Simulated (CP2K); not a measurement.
# C2H6Se (dimethyl selenide), step by step, part 2 of 2

CP2K 2026.2. Earlier steps stand in the parts before.

### 5 The doublet cation: energy and forces at UHF/TZVP-MOLOPT-PBE0-GTH (core potential, admm exchange PBEX, admm type ADMM2) (run 8)

Contents of job.inp:

```
&GLOBAL
    PROJECT_NAME job
    RUN_TYPE ENERGY_FORCE
    PRINT_LEVEL MEDIUM
&END

&FORCE_EVAL
    METHOD QS
    &DFT
        BASIS_SET_FILE_NAME BASIS_MOLOPT_UZH
        BASIS_SET_FILE_NAME BASIS_ADMM_UZH
        POTENTIAL_FILE_NAME POTENTIAL_UZH
        CHARGE 1
        MULTIPLICITY 2
        UKS T
        &QS
            METHOD GPW
            EPS_DEFAULT 1.0E-10
        &END
        &MGRID
            CUTOFF 800
            REL_CUTOFF 50
            NGRIDS 4
        &END
        &POISSON
            PERIODIC NONE
            POISSON_SOLVER MULTIPOLE
        &END
        &SCF
            SCF_GUESS ATOMIC
            EPS_SCF 1.0E-06
            MAX_SCF 40
            &OT
                MINIMIZER DIIS
                PRECONDITIONER FULL_ALL
            &END
            &OUTER_SCF
                EPS_SCF 1.0E-06
                MAX_SCF 5
            &END
        &END
        &XC
            &XC_FUNCTIONAL NONE
            &END
            &HF
                FRACTION 1
                &SCREENING
                    EPS_SCHWARZ 1.0E-09
                &END
                &MEMORY
                    MAX_MEMORY 1750
                &END
            &END
        &END
        &AUXILIARY_DENSITY_MATRIX_METHOD
            ADMM_TYPE ADMM2
            EXCH_CORRECTION_FUNC PBEX
        &END
        &PRINT
            &MOMENTS
                PERIODIC F
                REFERENCE COM
                MAX_MOMENT 1
            &END
            &MO_CUBES
                NLUMO 1
                NHOMO -1
                WRITE_CUBE F
            &END
            &HIRSHFELD OFF
            &END
        &END
    &END
    &SUBSYS
        &CELL
            ABC 9.9 10 10.7
            PERIODIC NONE
        &END
        &COORD
            C     -0.594400     0.668400    -1.138000
            Se     1.137100     0.569700    -0.268200
            C      0.625700    -0.672800     1.131400
            H     -0.892600    -0.313800    -1.503200
            H     -0.489400     1.349300    -1.982000
            H     -1.343000     1.060700    -0.450400
            H     -0.158200    -0.242200     1.753800
            H      0.291600    -1.615500     0.699100
            H      1.511500    -0.850200     1.740300
        &END
        &TOPOLOGY
            &CENTER_COORDINATES
            &END
        &END
        &KIND C
            BASIS_SET ORB TZVP-MOLOPT-PBE0-GTH-q4
            BASIS_SET AUX_FIT admm-dzp-q4
            POTENTIAL GTH-PBE0-q4
        &END
        &KIND Se
            BASIS_SET ORB TZVP-MOLOPT-PBE0-GTH-q6
            BASIS_SET AUX_FIT admm-dzp-q6
            POTENTIAL GTH-PBE0-q6
        &END
        &KIND H
            BASIS_SET ORB TZVP-MOLOPT-PBE0-GTH-q1
            BASIS_SET AUX_FIT admm-dzp-q1
            POTENTIAL GTH-PBE0-q1
        &END
    &END
    &PRINT
        &FORCES ON
        &END
    &END
&END
```

Launch:

```bash
$ OMP_NUM_THREADS=2 cp2k.psmp -i job.inp -o job.out
```

Output (excerpt; [...] marks lines left out):

```text
CP2K| version string:                                       CP2K version 2026.2
[...]
 GLOBAL| Method name                                                        CP2K
[...]
 GLOBAL| Run type                                                   ENERGY_FORCE
[...]
 DFT| Spin unrestricted (spin-polarized) Kohn-Sham calculation               UKS
 DFT| Multiplicity                                                             2
[...]
 DFT| Charge                                                                   1
[...]
 QS| Method:                                                                 GPW
[...]
 QS| Density cutoff [a.u.]:                                                400.0
[...]
 QS| Relative density cutoff [a.u.]:                                        25.0
[...]
                             - Atoms:                                          9
[...]
                             - Spherical basis functions:                     87
[...]
 Number of electrons:                                                         10
[...]
     1 OT DIIS     0.15E+00   39.9     0.08720905       -21.2985755412 -2.13E+01
[...]
    24 OT DIIS     0.15E+00   45.1     0.00000085       -23.4056833624 -9.00E-10
  *** SCF run converged in    24 steps ***
[...]
  Overlap energy of the core charge distribution:               0.00000216971992
  Self energy of the core charge distribution:                -55.14180893021357
  Core Hamiltonian energy:                                     15.28436407330910
  Hartree energy:                                              23.16460476626270
  Exchange-correlation energy:                                 -0.14895972457223
  Hartree-Fock Exchange energy:                                -6.56388571692298
  Total energy:                                               -23.40568336241706
[...]
  Dipole moment [Debye]
    X= -0.1880539E+01 Y= -0.9570065E+00 Z=  0.4417153E+00  Total=      2.1557829
[...]
 HOMO - LUMO gap [eV] :   11.655277
[...]
 ENERGY| Total FORCE_EVAL ( QS ) energy [hartree]            -23.405683362875418
[...]
```

Wall time 19 min (2 threads of Intel Xeon at 2.50GHz (Skylake/Cascade Lake), shared host); peak memory 3.9 GiB.

### 6 The series

```csv
run,level,cutoff,iteration cap,partner,energy (Eh),HOMO energy (eV),LUMO energy (eV),largest force (eV/Å),wall time
1,"HF/TZVP-MOLOPT-PBE0-GTH (core potential, admm exchange PBEX, admm type ADMM2)",350,80,base,-23.679334,-8.65,3.97,0.471,3.1 min
2,"UHF/TZVP-MOLOPT-PBE0-GTH (core potential, admm exchange PBEX, admm type ADMM2)",350,40,cation,-23.405680,-17.70,-6.29,1.059,5.8 min
3,"HF/TZVP-MOLOPT-PBE0-GTH (core potential, admm exchange PBEX, admm type ADMM2)",450,80,base,-23.679339,-8.65,3.97,0.471,2.7 min
4,"UHF/TZVP-MOLOPT-PBE0-GTH (core potential, admm exchange PBEX, admm type ADMM2)",450,40,cation,-23.405685,-17.70,-6.29,1.058,6.6 min
5,"HF/TZVP-MOLOPT-PBE0-GTH (core potential, admm exchange PBEX, admm type ADMM2)",600,80,base,-23.679338,-8.65,3.97,0.471,4.6 min
6,"UHF/TZVP-MOLOPT-PBE0-GTH (core potential, admm exchange PBEX, admm type ADMM2)",600,40,cation,-23.405684,-17.70,-6.29,1.058,11 min
7,"HF/TZVP-MOLOPT-PBE0-GTH (core potential, admm exchange PBEX, admm type ADMM2)",800,80,base,-23.679338,-8.65,3.97,0.471,8.1 min
8,"UHF/TZVP-MOLOPT-PBE0-GTH (core potential, admm exchange PBEX, admm type ADMM2)",800,40,cation,-23.405683,-17.70,-6.29,1.058,19 min
```

Convergence of the total energy of singlet C2H6Se with the cutoff, against the last point:

```csv
cutoff,from the last (mEh),wall time
350 Ry,+0.003,3.1 min
450 Ry,-0.001,2.7 min
600 Ry,-0.000,4.6 min
800 Ry,+0.000,8.1 min
```

Convergence of the dipole moment of singlet C2H6Se with the cutoff, against the last point:

```csv
cutoff,from the last (D),wall time
350 Ry,-0.0000,3.1 min
450 Ry,-0.0000,2.7 min
600 Ry,+0.0000,4.6 min
800 Ry,+0.0000,8.1 min
```

### 7 Summary of results

This closing draws on all 2 parts.

| quantity | value |
| --- | --- |
| doublet cation, run 8: total energy | -23.40568 Eh |
| doublet cation, run 8: HOMO energy (highest over α and β) | -17.70 eV |
| doublet cation, run 8: LUMO energy (lowest over α and β) | -6.29 eV |
| doublet cation, run 8: ⟨S²⟩ | 0.762 |
| doublet cation, run 8: largest force on an atom | 1.058 eV/Å |
| vertical ionisation energy (to the doublet cation) (run 1, cutoff 350) | 7.447 eV |
| vertical ionisation energy (to the doublet cation) (run 3, cutoff 450) | 7.447 eV |
| vertical ionisation energy (to the doublet cation) (run 5, cutoff 600) | 7.447 eV |
| vertical ionisation energy (to the doublet cation) (run 7, cutoff 800) | 7.447 eV |

In words: Removing an electron at fixed nuclei costs 7.45 eV (718 kJ/mol). The negative HOMO energy of the first species, 8.65 eV, lies 1.21 eV above that difference. The vertical ionisation energy comes to 7.45 eV (718 kJ/mol). Removing an electron at fixed nuclei costs 7.45 eV (172 kcal/mol). −ε(HOMO) before ionisation, 8.65 eV, is 1.21 eV above this ionisation energy. All runs together took 60 min, the longest 19 min.
